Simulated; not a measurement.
**Li6Te2O: from a guess to a relaxed structure**

Aim: relax a trial structure of Li6Te2O and see where it ends.

Program: an electronic-structure code. Level of theory: DFT PBE, scalar-relativistic, plane waves, PAW. These are calculated values, not measurements.

### 1 The structure to begin with

Symmetry: P4/mmm, No. 123, tetragonal system. Conventional cell: a = 4.299 Å, b = 4.299 Å, c = 8.593 Å, α = 90.00°, β = 90.00°, γ = 90.00°. Li (site symmetry 2mm) is surrounded by 2 Te at 2.17 Å and 2 Li at 2.87 Å and 2 O at 2.87 Å. Li (site symmetry 4/mmm) is surrounded by 2 Te at 2.08 Å. Li (site symmetry 4/mmm) has 2 Te at 2.22 Å and 8 Li at 2.87 Å and 4 O at 3.04 Å as nearest neighbours. Te (site symmetry 4mm) is surrounded by 6 Li at 2.08 to 2.22 Å. O (site symmetry 4/mmm) is surrounded by 12 Li at 2.87 to 3.04 Å.

Structure file:

```cif
data_structure
_symmetry_space_group_name_H-M 'P 1'
_symmetry_Int_Tables_number 1
_cell_length_a 4.2992
_cell_length_b 4.2992
_cell_length_c 8.5926
_cell_angle_alpha 90.000
_cell_angle_beta 90.000
_cell_angle_gamma 90.000
_cell_volume 158.82
loop_
_atom_site_label
_atom_site_type_symbol
_atom_site_fract_x
_atom_site_fract_y
_atom_site_fract_z
_atom_site_occupancy
Li1 Li 0.50000 0.00000 0.22138 1
Li2 Li 0.50000 0.00000 0.77862 1
Li3 Li 0.00000 0.50000 0.22138 1
Li4 Li 0.00000 0.50000 0.77862 1
Li5 Li 0.00000 0.00000 0.50000 1
Li6 Li 0.00000 0.00000 0.00000 1
Te1 Te 0.00000 0.00000 0.25809 1
Te2 Te 0.00000 0.00000 0.74191 1
O1 O 0.50000 0.50000 0.00000 1
```

A structure generator made this guess: species swapped into a database cell of NdTa2O6 (P4/mmm, No. 123), with O on the Nd sites, Te on the Ta sites and Li on the O sites. Lengths come from tabulated atomic sizes and are only a guess.

### 2 The guess as it stands, on a coarse mesh

The input, input.yaml:

```yaml
crystal:
  lattice:
    - [4.29924022, 0.0, 0.0]
    - [0.0, 4.29924022, 0.0]
    - [0.0, 0.0, 8.59258679]
  atoms:
    - { symbol: Li, position: [0.5, 0.0, 0.22138301] }
    - { symbol: Li, position: [0.5, 0.0, 0.77861699] }
    - { symbol: Li, position: [0.0, 0.5, 0.22138301] }
    - { symbol: Li, position: [0.0, 0.5, 0.77861699] }
    - { symbol: Li, position: [0.0, 0.0, 0.5] }
    - { symbol: Li, position: [0.0, 0.0, 0.0] }
    - { symbol: Te, position: [0.0, 0.0, 0.25808901] }
    - { symbol: Te, position: [0.0, 0.0, 0.74191099] }
    - { symbol: O, position: [0.5, 0.5, 0.0] }
basis:
  ecutwfc: 420
kpoints:
  mp_grid: { grid: [4, 4, 2] }
hamiltonian:
  xc: pbe
scf:
  occupations: { method: gaussian, width: 0.1 }
  lower_state_search: "off"
output:
  forces: true
  stress: true
  eigenvalues: true
```

Started as:

```
> dft run input.yaml --threads 1 --pin off --max-ram 2048MiB --backend cpu --events-out ev --progress --plain --runs-dir out
```

Output (excerpt; [...] marks lines left out):

```text
[...]
SCF converged after 8 iterations
Free energy (F): -15752.648755 eV
[...]
E sigma→0 (E₀):  -15752.648755 eV
Fermi energy:    5.208135 eV
[...]
--- Forces (eV/Å), atoms counted from 1 ---
  atom   1  Li     0.00000000     0.00000000    -1.63960529
  atom   2  Li    -0.00000000     0.00000000     1.63960529
  atom   3  Li    -0.00000000     0.00000000    -1.63960529
  atom   4  Li     0.00000000     0.00000000     1.63960529
  atom   5  Li     0.00000000     0.00000000     0.00000000
  atom   6  Li     0.00000000     0.00000000     0.00000000
  atom   7  Te    -0.00000000     0.00000000     0.82957601
  atom   8  Te     0.00000000     0.00000000    -0.82957601
[...]
--- Stress (GPa, compression-positive) ---
       21.747687       0.000000      -0.000000
        0.000000      21.747687       0.000000
       -0.000000       0.000000      25.901570
  P = ⅓ Tr σ = 23.1323 GPa (231.323 kbar)
--- Band table (eV; the first three rows and the last of 12) ---
[...]
```

Run time: 3.5 s. Hardware: 1 thread of Intel Xeon Platinum 8488C (Sapphire Rapids), shared host; peak memory 0.46 GiB.

The probe gives pressure 23.1 GPa, largest force 1.64 eV/Å, gap on this mesh 0.91 eV. A guess like this is first relaxed loosely on the coarse mesh.

(Continued in part 2 of 3.)
